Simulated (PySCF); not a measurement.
# TeBr⁻: changing the method, part 2 of 4

PySCF 2.14.0; each run moves one setting of the base script, with the edits that it forces.

## 4. CASSCF

Run 2 changes step after the SCF: none → casscf; active space: none → 4 electrons in 6 orbitals.

input.py

```python
from pyscf import gto, scf, mcscf

mol = gto.M(
    atom='Te 0 0 0; Br 0 0 2.662',
    basis='3-21g',
    charge=-1,
    spin=0,
    verbose=4,
)
mf = scf.RHF(mol)
mf.kernel()
mc = mcscf.CASSCF(mf, 6, 4)
mc.kernel()
mc.analyze()
mf.dip_moment()
print('orbital energies (hartree):', mf.mo_energy[..., max(0, mol.nelec[1]-3):mol.nelec[0]+3].round(4))
```

Launch:

```bash
$ OMP_NUM_THREADS=1 python input.py
```

Log:

```text
[lines on the frontier levels of each cycle are left out]
[... 36 set-up lines left out, the same as in an earlier log ...]
init E= -9123.78695354826
cycle= 1 E= -9142.8102172961  delta_E=  -19  |g|= 0.253  |ddm|= 1.82
cycle= 2 E= -9142.82961304975  delta_E= -0.0194  |g|= 0.0316  |ddm|= 0.654
cycle= 3 E= -9142.82994007057  delta_E= -0.000327  |g|= 0.00539  |ddm|= 0.0688
cycle= 4 E= -9142.82995755178  delta_E= -1.75e-05  |g|= 0.001  |ddm|= 0.0183
cycle= 5 E= -9142.82995846734  delta_E= -9.16e-07  |g|= 0.0004  |ddm|= 0.00293
cycle= 6 E= -9142.82995857995  delta_E= -1.13e-07  |g|= 5.91e-05  |ddm|= 0.00135
cycle= 7 E= -9142.82995858299  delta_E= -3.04e-09  |g|= 5.32e-06  |ddm|= 0.000233
cycle= 8 E= -9142.829958583  delta_E= -1.09e-11  |g|= 3.07e-07  |ddm|= 2.01e-05
Extra cycle  E= -9142.82995858302  delta_E= -2e-11  |g|= 6.79e-08  |ddm|= 8.75e-07
converged SCF energy = -9142.82995858302

******** <class 'pyscf.mcscf.mc1step.CASSCF'> ********
CAS (2e+2e, 6o), ncore = 42, nvir = 5
max_cycle_macro = 50
max_cycle_micro = 4
conv_tol = 1e-07
conv_tol_grad = None
orbital rotation max_stepsize = 0.02
orbital rotation threshold for CI restart = 0.01
augmented hessian ah_max_cycle = 30
augmented hessian ah_conv_tol = 1e-12
augmented hessian ah_linear dependence = 1e-14
augmented hessian ah_level shift = 1e-08
augmented hessian ah_start_tol = 2.5
augmented hessian ah_start_cycle = 3
augmented hessian ah_grad_trust_region = 3
kf_trust_region = 3
kf_interval = 4
ci_response_space = 4
ci_grad_trust_region = 3
with_dep4 0
natorb = False
canonicalization = True
sorting_mo_energy = False
ao2mo_level = 2
internal_rotation = False
******** <class 'pyscf.fci.direct_spin1.FCISolver'> ********
max. cycles = 50
conv_tol = 1e-08
davidson only = False
linear dependence = 1e-12
level shift = 0.001
max iter space = 12
nroots = 1
pspace_size = 400
spin = None
CASCI E = -9142.83513061560  S^2 = 0.0000000
Set conv_tol_grad to 0.000316228
macro iter   1 ( 21 JK    4 micro), CASSCF E = -9142.83537387168  dE = -2.43256083e-04  S^2 = 0.0000000
               |grad[o]|=0.00499  |grad[c]|=0.00533  |ddm|=0.00204  |maxRot[o]|=0.131
macro iter   2 ( 21 JK    4 micro), CASSCF E = -9142.83610795181  dE = -7.34080122e-04  S^2 = 0.0000000
               |grad[o]|=0.00206  |grad[c]|=0.00636  |ddm|=0.00688  |maxRot[o]|=  0.2
macro iter   3 ( 21 JK    4 micro), CASSCF E = -9142.83766332445  dE = -1.55537265e-03  S^2 = 0.0000000
               |grad[o]|=0.00322  |grad[c]|=0.0156  |ddm|=0.0033  |maxRot[o]|=0.176
macro iter   4 ( 21 JK    4 micro), CASSCF E = -9142.83903039232  dE = -1.36706787e-03  S^2 = 0.0000000
               |grad[o]|=0.00491  |grad[c]|=0.0307  |ddm|=0.0241  |maxRot[o]|=0.159
macro iter   5 ( 21 JK    4 micro), CASSCF E = -9142.84199170174  dE = -2.96130942e-03  S^2 = 0.0000000
               |grad[o]|=0.00655  |grad[c]|=0.0293  |ddm|=0.0412  |maxRot[o]|=0.238
macro iter   6 ( 21 JK    4 micro), CASSCF E = -9142.84533749000  dE = -3.34578826e-03  S^2 = 0.0000000
               |grad[o]|=0.00825  |grad[c]|=0.0242  |ddm|=0.00432  |maxRot[o]|=0.237
macro iter   7 ( 21 JK    4 micro), CASSCF E = -9142.84718241066  dE = -1.84492066e-03  S^2 = 0.0000000
               |grad[o]|=0.00676  |grad[c]|=0.00877  |ddm|=0.00386  |maxRot[o]|=0.159
macro iter   8 ( 21 JK    4 micro), CASSCF E = -9142.84832666963  dE = -1.14425897e-03  S^2 = 0.0000000
               |grad[o]|=0.00475  |grad[c]|=0.00698  |ddm|=0.00343  |maxRot[o]|=0.151
macro iter   9 ( 20 JK    4 micro), CASSCF E = -9142.84861978483  dE = -2.93115203e-04  S^2 = 0.0000000
               |grad[o]|=0.00255  |grad[c]|=0.0103  |ddm|=0.0066  |maxRot[o]|=0.192
macro iter  10 ( 20 JK    4 micro), CASSCF E = -9142.84875446055  dE = -1.34675725e-04  S^2 = 0.0000000
               |grad[o]|=0.0028  |grad[c]|=0.00802  |ddm|=0.00971  |maxRot[o]|=0.058
[... 28 lines of further cycles left out ...]
macro iter  25 ( 21 JK    4 micro), CASSCF E = -9142.84995198014  dE = -1.47012166e-04  S^2 = 0.0000000
               |grad[o]|=0.00143  |grad[c]|=0.00323  |ddm|=0.0024  |maxRot[o]|=0.0531
macro iter  26 ( 12 JK    3 micro), CASSCF E = -9142.85010379039  dE = -1.51810247e-04  S^2 = 0.0000000
               |grad[o]|=0.00119  |grad[c]|=0.00409  |ddm|=0.00303  |maxRot[o]|=0.0731
macro iter  27 ( 21 JK    4 micro), CASSCF E = -9142.85021743526  dE = -1.13644874e-04  S^2 = 0.0000000
               |grad[o]|=0.000921  |grad[c]|=0.0137  |ddm|=0.00923  |maxRot[o]|=0.148
macro iter  28 ( 21 JK    4 micro), CASSCF E = -9142.85032377659  dE = -1.06341329e-04  S^2 = 0.0000000
               |grad[o]|=0.00173  |grad[c]|=0.00413  |ddm|=0.00282  |maxRot[o]|=0.0518
macro iter  29 ( 20 JK    4 micro), CASSCF E = -9142.85035255651  dE = -2.87799248e-05  S^2 = 0.0000000
               |grad[o]|=0.000901  |grad[c]|=0.0167  |ddm|=0.0102  |maxRot[o]|=0.158
macro iter  30 ( 19 JK    4 micro), CASSCF E = -9142.85039918625  dE = -4.66297388e-05  S^2 = 0.0000000
               |grad[o]|=0.00156  |grad[c]|=0.00247  |ddm|=0.00262  |maxRot[o]|=0.0504
macro iter  31 ( 16 JK    4 micro), CASSCF E = -9142.85041724814  dE = -1.80618845e-05  S^2 = 0.0000000
               |grad[o]|=0.000912  |grad[c]|=0.0033  |ddm|=0.00208  |maxRot[o]|=0.0901
macro iter  32 ( 12 JK    3 micro), CASSCF E = -9142.85041817699  dE = -9.28857844e-07  S^2 = 0.0000000
               |grad[o]|=0.000238  |grad[c]|=0.00148  |ddm|=0.00106  |maxRot[o]|=0.068
macro iter  33 (  6 JK    1 micro), CASSCF E = -9142.85041830836  dE = -1.31360139e-07  S^2 = 0.0000000
               |grad[o]|=8.99e-05  |grad[c]|=0.000219  |ddm|=0.00026  |maxRot[o]|=0.00454
macro iter  34 (  4 JK    1 micro), CASSCF E = -9142.85041834202  dE = -3.36676749e-08  S^2 = 0.0000000
               |grad[o]|=5.59e-05  |grad[c]|=0.00013  |ddm|=0.000156  |maxRot[o]|=0.00665
1-step CASSCF converged in  34 macro (598 JK 121 micro) steps
CASSCF canonicalization
Density matrix diagonal elements [1.96396733 1.98110448 0.0464589  0.00301513 0.00229567 0.00315849]
CASSCF energy = -9142.85041834202
CASCI E = -9142.85041834202  E(CI) = -2.99644209576763  S^2 = 0.0000000
Natural occ [1.99117712e+00 1.95430514e+00 4.86015359e-02 4.04674604e-03
 1.18937251e-03 6.80082592e-04]
Natural orbital (expansion on meta-Lowdin AOs) in CAS space
               #1        #2        #3        #4        #5
0 Te 1s         -0.00119  -0.00046   0.00019   0.00114   0.00006
0 Te 2s          0.00385   0.00156  -0.00080  -0.00346  -0.00001
0 Te 3s         -0.00881  -0.00348   0.00175   0.00789   0.00005
0 Te 4s          0.02867   0.00887  -0.00501  -0.01824   0.00029
0 Te 5s         -0.77838  -0.30667   0.13433   0.06973  -0.01014
0 Te 6s         -0.05702  -0.05031   0.06095  -0.76106   0.02368
0 Te 2px         0.00021   0.00001  -0.00001  -0.00029  -0.00009
0 Te 2py         0.00105   0.00007  -0.00005  -0.00148  -0.00045
0 Te 2pz         0.00020  -0.00110  -0.00191   0.00035  -0.00199
0 Te 3px        -0.00063  -0.00004   0.00002   0.00082   0.00025
0 Te 3py        -0.00318  -0.00020   0.00013   0.00413   0.00125
0 Te 3pz        -0.00087   0.00337   0.00571  -0.00109   0.00510
0 Te 4px         0.00239   0.00012  -0.00006  -0.00190  -0.00056
0 Te 4py         0.01202   0.00061  -0.00030  -0.00956  -0.00285
0 Te 4pz         0.00787  -0.01507  -0.01580   0.00249  -0.01251
0 Te 5px        -0.10471  -0.00709   0.00072   0.00770   0.00233
0 Te 5py        -0.52558  -0.03521   0.00367   0.03861   0.01177
0 Te 5pz        -0.05403   0.54922   0.82297   0.01977   0.01137
0 Te 6px        -0.00695  -0.00064  -0.00320  -0.11922  -0.03633
0 Te 6py        -0.03486  -0.00320  -0.01605  -0.59808  -0.18341
0 Te 6pz         0.01345  -0.01199  -0.03972   0.16956  -0.73909
0 Te 3dxy        0.00000   0.00000  -0.00000  -0.00000  -0.00000
0 Te 3dyz        0.00002   0.00000   0.00000   0.00003   0.00006
0 Te 3dz^2      -0.00022   0.00096  -0.00085   0.00026  -0.00114
0 Te 3dxz        0.00000   0.00000   0.00000   0.00001   0.00001
0 Te 3dx2-y2    -0.00001  -0.00000   0.00000   0.00000   0.00000
0 Te 4dxy       -0.00412  -0.00017   0.00002   0.00002   0.00000
0 Te 4dyz       -0.01380   0.00038   0.00024  -0.00075  -0.00036
0 Te 4dz^2      -0.05403  -0.01840   0.00478  -0.00406  -0.00066
0 Te 4dxz       -0.00274   0.00008   0.00005  -0.00015  -0.00007
0 Te 4dx2-y2     0.00992   0.00040  -0.00005  -0.00004  -0.00000
1 Br 1s          0.00013  -0.00030   0.00013  -0.00004  -0.00015
1 Br 2s          0.00014   0.00014  -0.00101   0.00059   0.00094
1 Br 3s         -0.00897   0.03027  -0.01283  -0.00029  -0.00255
1 Br 4s          0.01918   0.04047  -0.13569  -0.00254  -0.00263
1 Br 5s          0.00380  -0.00719  -0.02366  -0.09166  -0.10844
1 Br 2px        -0.00002  -0.00000  -0.00000  -0.00001  -0.00005
1 Br 2py        -0.00009  -0.00000  -0.00001  -0.00004  -0.00023
1 Br 2pz         0.00114  -0.00138   0.00064   0.00010  -0.00221
1 Br 3px        -0.00018  -0.00002   0.00000  -0.00012   0.00009
1 Br 3py        -0.00091  -0.00008   0.00002  -0.00060   0.00044
1 Br 3pz        -0.00757   0.01401  -0.00904   0.00020   0.00529
1 Br 4px         0.01138   0.00119  -0.00002  -0.00014  -0.00046
1 Br 4py         0.05711   0.00597  -0.00010  -0.00068  -0.00228
1 Br 4pz         0.30165  -0.77243   0.52229   0.03397   0.01303
1 Br 5px         0.00108   0.00007   0.00051  -0.00881   0.01222
1 Br 5py         0.00544   0.00036   0.00257  -0.04422   0.06108
1 Br 5pz         0.00036  -0.01268  -0.08205   0.03431   0.63386
1 Br 3dxy        0.00001   0.00000  -0.00000   0.00000   0.00000
1 Br 3dyz       -0.00205  -0.00005  -0.00004  -0.00155  -0.00054
1 Br 3dz^2       0.00168   0.00196  -0.00476   0.00190  -0.00119
1 Br 3dxz       -0.00041  -0.00001  -0.00001  -0.00031  -0.00011
1 Br 3dx2-y2    -0.00003  -0.00000   0.00000  -0.00000  -0.00000
               #6
0 Te 1s          0.00004
0 Te 2s         -0.00029
0 Te 3s          0.00051
0 Te 4s         -0.00202
0 Te 5s          0.00689
0 Te 6s          0.08421
0 Te 2px         0.00007
0 Te 2py         0.00037
0 Te 2pz         0.00095
0 Te 3px        -0.00020
0 Te 3py        -0.00104
0 Te 3pz        -0.00270
0 Te 4px         0.00047
0 Te 4py         0.00239
0 Te 4pz         0.00682
0 Te 5px        -0.00185
0 Te 5py        -0.00940
0 Te 5pz         0.07241
0 Te 6px         0.02991
0 Te 6py         0.15210
0 Te 6pz         0.61226
0 Te 3dxy        0.00000
0 Te 3dyz       -0.00003
0 Te 3dz^2      -0.00302
0 Te 3dxz       -0.00001
0 Te 3dx2-y2    -0.00000
0 Te 4dxy        0.00000
0 Te 4dyz        0.00027
0 Te 4dz^2       0.00701
0 Te 4dxz        0.00005
0 Te 4dx2-y2    -0.00001
1 Br 1s         -0.00041
1 Br 2s          0.00162
1 Br 3s          0.00357
1 Br 4s          0.00469
1 Br 5s         -0.29772
1 Br 2px         0.00002
1 Br 2py         0.00010
1 Br 2pz        -0.00258
1 Br 3px        -0.00002
1 Br 3py        -0.00011
1 Br 3pz         0.00503
1 Br 4px         0.00021
1 Br 4py         0.00105
1 Br 4pz         0.02486
1 Br 5px        -0.00398
1 Br 5py        -0.02017
1 Br 5pz         0.70621
1 Br 3dxy       -0.00000
1 Br 3dyz        0.00043
1 Br 3dz^2      -0.00536
1 Br 3dxz        0.00008
1 Br 3dx2-y2     0.00000
<mo_coeff-mcscf|mo_coeff-hf>  1      1        1.00000000
<mo_coeff-mcscf|mo_coeff-hf>  2      2        1.00000000
<mo_coeff-mcscf|mo_coeff-hf>  3      3        1.00000000
<mo_coeff-mcscf|mo_coeff-hf>  4      4        0.99999999
<mo_coeff-mcscf|mo_coeff-hf>  5      5        0.76775653
<mo_coeff-mcscf|mo_coeff-hf>  5      6        0.64074167
<mo_coeff-mcscf|mo_coeff-hf>  6      5       -0.64074167
<mo_coeff-mcscf|mo_coeff-hf>  6      6        0.76775654
<mo_coeff-mcscf|mo_coeff-hf>  7      7        1.00000000
<mo_coeff-mcscf|mo_coeff-hf>  8      8        0.99999994
<mo_coeff-mcscf|mo_coeff-hf>  9      10       0.99030418
<mo_coeff-mcscf|mo_coeff-hf>  10     9        0.99030423
<mo_coeff-mcscf|mo_coeff-hf>  11     11       0.99999995
<mo_coeff-mcscf|mo_coeff-hf>  12     12       0.99999977
<mo_coeff-mcscf|mo_coeff-hf>  13     13       0.56703045
<mo_coeff-mcscf|mo_coeff-hf>  13     14       0.82369660
<mo_coeff-mcscf|mo_coeff-hf>  14     13       0.82369676
<mo_coeff-mcscf|mo_coeff-hf>  14     14      -0.56703054
<mo_coeff-mcscf|mo_coeff-hf>  15     15       0.99999943
<mo_coeff-mcscf|mo_coeff-hf>  16     16       0.98071540
<mo_coeff-mcscf|mo_coeff-hf>  17     17       0.98071576
<mo_coeff-mcscf|mo_coeff-hf>  18     18       0.84865133
<mo_coeff-mcscf|mo_coeff-hf>  18     19       0.52895216
<mo_coeff-mcscf|mo_coeff-hf>  19     18      -0.52895206
<mo_coeff-mcscf|mo_coeff-hf>  19     19       0.84865117
<mo_coeff-mcscf|mo_coeff-hf>  20     20       0.99999919
<mo_coeff-mcscf|mo_coeff-hf>  21     21       0.99999017
<mo_coeff-mcscf|mo_coeff-hf>  22     23       0.96093054
<mo_coeff-mcscf|mo_coeff-hf>  23     22       0.96093078
<mo_coeff-mcscf|mo_coeff-hf>  24     24       0.99997948
<mo_coeff-mcscf|mo_coeff-hf>  25     25       0.99994815
<mo_coeff-mcscf|mo_coeff-hf>  26     27       0.96735243
<mo_coeff-mcscf|mo_coeff-hf>  27     26       0.96732677
<mo_coeff-mcscf|mo_coeff-hf>  28     28       0.99999192
<mo_coeff-mcscf|mo_coeff-hf>  29     30       0.97707194
<mo_coeff-mcscf|mo_coeff-hf>  30     29       0.97707055
<mo_coeff-mcscf|mo_coeff-hf>  31     31       0.89436203
<mo_coeff-mcscf|mo_coeff-hf>  31     32       0.44734373
<mo_coeff-mcscf|mo_coeff-hf>  32     31      -0.44734373
<mo_coeff-mcscf|mo_coeff-hf>  32     32       0.89436203
<mo_coeff-mcscf|mo_coeff-hf>  33     33       0.88094060
<mo_coeff-mcscf|mo_coeff-hf>  33     35      -0.46051019
<mo_coeff-mcscf|mo_coeff-hf>  34     34       0.98096643
<mo_coeff-mcscf|mo_coeff-hf>  35     33       0.46681760
<mo_coeff-mcscf|mo_coeff-hf>  35     35       0.86594807
<mo_coeff-mcscf|mo_coeff-hf>  36     36       0.53724846
<mo_coeff-mcscf|mo_coeff-hf>  36     37       0.84342250
<mo_coeff-mcscf|mo_coeff-hf>  37     36       0.84232985
<mo_coeff-mcscf|mo_coeff-hf>  37     37      -0.53655209
<mo_coeff-mcscf|mo_coeff-hf>  38     38       0.97738408
<mo_coeff-mcscf|mo_coeff-hf>  39     42       0.87376621
<mo_coeff-mcscf|mo_coeff-hf>  40     41       0.99658772
<mo_coeff-mcscf|mo_coeff-hf>  41     39       0.42560975
<mo_coeff-mcscf|mo_coeff-hf>  41     42       0.46717148
<mo_coeff-mcscf|mo_coeff-hf>  41     43      -0.69470398
<mo_coeff-mcscf|mo_coeff-hf>  42     43       0.43810777
<mo_coeff-mcscf|mo_coeff-hf>  42     44       0.89838667
<mo_coeff-mcscf|mo_coeff-hf>  43     40      -0.88232044
<mo_coeff-mcscf|mo_coeff-hf>  44     39      -0.74660804
<mo_coeff-mcscf|mo_coeff-hf>  44     40      -0.44907540
<mo_coeff-mcscf|mo_coeff-hf>  44     43      -0.42380660
<mo_coeff-mcscf|mo_coeff-hf>  45     45       0.99238055
<mo_coeff-mcscf|mo_coeff-hf>  46     46       0.66761849
<mo_coeff-mcscf|mo_coeff-hf>  46     47      -0.50485345
<mo_coeff-mcscf|mo_coeff-hf>  46     53      -0.44346069
<mo_coeff-mcscf|mo_coeff-hf>  47     53      -0.81230073
<mo_coeff-mcscf|mo_coeff-hf>  48     46      -0.42211445
<mo_coeff-mcscf|mo_coeff-hf>  48     47      -0.62616575
<mo_coeff-mcscf|mo_coeff-hf>  48     48       0.50944307
<mo_coeff-mcscf|mo_coeff-hf>  49     46       0.49814731
<mo_coeff-mcscf|mo_coeff-hf>  49     47       0.42869393
<mo_coeff-mcscf|mo_coeff-hf>  49     48       0.59604475
<mo_coeff-mcscf|mo_coeff-hf>  49     49       0.45742569
<mo_coeff-mcscf|mo_coeff-hf>  50     48      -0.60866541
<mo_coeff-mcscf|mo_coeff-hf>  50     49       0.79341364
<mo_coeff-mcscf|mo_coeff-hf>  51     50       0.89381117
<mo_coeff-mcscf|mo_coeff-hf>  52     51       0.51367916
<mo_coeff-mcscf|mo_coeff-hf>  52     52       0.83791015
<mo_coeff-mcscf|mo_coeff-hf>  53     51       0.85257064
<mo_coeff-mcscf|mo_coeff-hf>  53     52      -0.52260081
** Largest CI components **
  [alpha occ-orbitals] [beta occ-orbitals]            CI coefficient
  [0 1]                [0 1]                           0.986083222366
  [1 2]                [1 2]                          -0.114557804482
 ** Mulliken pop on meta-lowdin orthogonal AOs  **
 ** Mulliken pop  **
pop of  0 Te 1s           2.00000
pop of  0 Te 2s           1.99996
pop of  0 Te 3s           1.99979
pop of  0 Te 4s           1.99885
pop of  0 Te 5s           1.93882
pop of  0 Te 6s           0.01832
pop of  0 Te 2px          1.99999
pop of  0 Te 2py          1.99999
pop of  0 Te 2pz          1.99998
pop of  0 Te 3px          1.99991
pop of  0 Te 3py          1.99991
pop of  0 Te 3pz          1.99986
pop of  0 Te 4px          1.99950
pop of  0 Te 4py          1.99950
pop of  0 Te 4pz          1.99905
pop of  0 Te 5px          1.99157
pop of  0 Te 5py          1.98904
pop of  0 Te 5pz          0.64759
pop of  0 Te 6px          0.00892
pop of  0 Te 6py          0.01049
pop of  0 Te 6pz          0.00252
pop of  0 Te 3dxy         2.00000
pop of  0 Te 3dyz         2.00000
pop of  0 Te 3dz^2        1.99998
pop of  0 Te 3dxz         2.00000
pop of  0 Te 3dx2-y2      2.00000
pop of  0 Te 4dxy         2.00000
pop of  0 Te 4dyz         1.99998
pop of  0 Te 4dz^2        1.99972
pop of  0 Te 4dxz         1.99998
pop of  0 Te 4dx2-y2      2.00000
pop of  1 Br 1s           2.00000
pop of  1 Br 2s           1.99992
pop of  1 Br 3s           1.99937
pop of  1 Br 4s           1.95693
pop of  1 Br 5s           0.00641
pop of  1 Br 2px          1.99998
pop of  1 Br 2py          1.99998
pop of  1 Br 2pz          1.99998
pop of  1 Br 3px          1.99986
pop of  1 Br 3py          1.99986
pop of  1 Br 3pz          1.99971
pop of  1 Br 4px          1.99847
pop of  1 Br 4py          1.99844
pop of  1 Br 4pz          1.43268
pop of  1 Br 5px          0.00180
pop of  1 Br 5py          0.00181
pop of  1 Br 5pz          0.00176
pop of  1 Br 3dxy         2.00000
pop of  1 Br 3dyz         1.99998
pop of  1 Br 3dz^2        1.99987
pop of  1 Br 3dxz         1.99998
pop of  1 Br 3dx2-y2      2.00000
 ** Mulliken atomic charges  **
charge of    0Te =     -0.60320
charge of    1Br =     -0.39680
Mulliken spin population analysis on meta-Lowdin AOs:
 ** Mulliken pop on meta-lowdin orthogonal AOs  **
 ** Mulliken pop  **
pop of  0 Te 1s          -0.00000
pop of  0 Te 2s          -0.00000
pop of  0 Te 3s           0.00000
pop of  0 Te 4s          -0.00000
pop of  0 Te 5s          -0.00000
pop of  0 Te 6s           0.00000
pop of  0 Te 2px          0.00000
pop of  0 Te 2py          0.00000
pop of  0 Te 2pz          0.00000
pop of  0 Te 3px          0.00000
pop of  0 Te 3py          0.00000
pop of  0 Te 3pz          0.00000
pop of  0 Te 4px          0.00000
pop of  0 Te 4py          0.00000
pop of  0 Te 4pz          0.00000
pop of  0 Te 5px         -0.00000
pop of  0 Te 5py          0.00000
pop of  0 Te 5pz          0.00000
pop of  0 Te 6px         -0.00000
pop of  0 Te 6py          0.00000
pop of  0 Te 6pz          0.00000
pop of  0 Te 3dxy         0.00000
pop of  0 Te 3dyz        -0.00000
pop of  0 Te 3dz^2        0.00000
pop of  0 Te 3dxz         0.00000
pop of  0 Te 3dx2-y2      0.00000
pop of  0 Te 4dxy        -0.00000
pop of  0 Te 4dyz        -0.00000
pop of  0 Te 4dz^2        0.00000
pop of  0 Te 4dxz         0.00000
pop of  0 Te 4dx2-y2     -0.00000
pop of  1 Br 1s          -0.00000
pop of  1 Br 2s           0.00000
pop of  1 Br 3s           0.00000
pop of  1 Br 4s           0.00000
pop of  1 Br 5s           0.00000
pop of  1 Br 2px         -0.00000
pop of  1 Br 2py         -0.00000
pop of  1 Br 2pz         -0.00000
pop of  1 Br 3px         -0.00000
pop of  1 Br 3py          0.00000
pop of  1 Br 3pz         -0.00000
pop of  1 Br 4px         -0.00000
pop of  1 Br 4py         -0.00000
pop of  1 Br 4pz         -0.00000
pop of  1 Br 5px          0.00000
pop of  1 Br 5py          0.00000
pop of  1 Br 5pz         -0.00000
pop of  1 Br 3dxy        -0.00000
pop of  1 Br 3dyz         0.00000
pop of  1 Br 3dz^2       -0.00000
pop of  1 Br 3dxz         0.00000
pop of  1 Br 3dx2-y2     -0.00000
 ** Mulliken atomic charges  **
charge of    0Te =     52.00000
charge of    1Br =     35.00000
spop of 0 Te 1s        -0.00000
spop of 0 Te 2s        -0.00000
spop of 0 Te 3s         0.00000
spop of 0 Te 4s        -0.00000
spop of 0 Te 5s        -0.00000
spop of 0 Te 6s         0.00000
spop of 0 Te 2px        0.00000
spop of 0 Te 2py        0.00000
spop of 0 Te 2pz        0.00000
spop of 0 Te 3px        0.00000
spop of 0 Te 3py        0.00000
spop of 0 Te 3pz        0.00000
spop of 0 Te 4px        0.00000
spop of 0 Te 4py        0.00000
spop of 0 Te 4pz        0.00000
spop of 0 Te 5px       -0.00000
spop of 0 Te 5py        0.00000
spop of 0 Te 5pz        0.00000
spop of 0 Te 6px       -0.00000
spop of 0 Te 6py        0.00000
spop of 0 Te 6pz        0.00000
spop of 0 Te 3dxy       0.00000
spop of 0 Te 3dyz      -0.00000
spop of 0 Te 3dz^2      0.00000
spop of 0 Te 3dxz       0.00000
spop of 0 Te 3dx2-y2    0.00000
spop of 0 Te 4dxy      -0.00000
spop of 0 Te 4dyz      -0.00000
spop of 0 Te 4dz^2      0.00000
spop of 0 Te 4dxz       0.00000
spop of 0 Te 4dx2-y2   -0.00000
spop of 1 Br 1s        -0.00000
spop of 1 Br 2s         0.00000
spop of 1 Br 3s         0.00000
spop of 1 Br 4s         0.00000
spop of 1 Br 5s         0.00000
spop of 1 Br 2px       -0.00000
spop of 1 Br 2py       -0.00000
spop of 1 Br 2pz       -0.00000
spop of 1 Br 3px       -0.00000
spop of 1 Br 3py        0.00000
spop of 1 Br 3pz       -0.00000
spop of 1 Br 4px       -0.00000
spop of 1 Br 4py       -0.00000
spop of 1 Br 4pz       -0.00000
spop of 1 Br 5px        0.00000
spop of 1 Br 5py        0.00000
spop of 1 Br 5pz       -0.00000
spop of 1 Br 3dxy      -0.00000
spop of 1 Br 3dyz       0.00000
spop of 1 Br 3dz^2     -0.00000
spop of 1 Br 3dxz       0.00000
spop of 1 Br 3dx2-y2   -0.00000
Mulliken atomic spins:
spin of  0Te =      0.00000
spin of  1Br =      0.00000

WARN: System has nonzero charge -1; the dipole moment is origin-dependent.
Location of origin: [0. 0. 0.]

Dipole moment(X, Y, Z, Debye): -0.00000,  0.00000, -5.48840
orbital energies (hartree): [-0.2172 -0.0931 -0.0931  0.2255  0.6417  0.6936]
```

Wall time 7.7 s (1 thread of Intel Xeon 6975P-C, shared host); peak memory 0.15 GiB.

Result: E(SCF) = -9142.829959 Eh (no change), 8 cycles, E(CAS) − E(SCF) = -0.02046 Eh.

Natural occupations of the active orbitals: 1.99, 1.95, 0.05, 0.00, 0.00, 0.00. All lie within 0.1 of a whole number.

(Continued in part 3 of 4.)
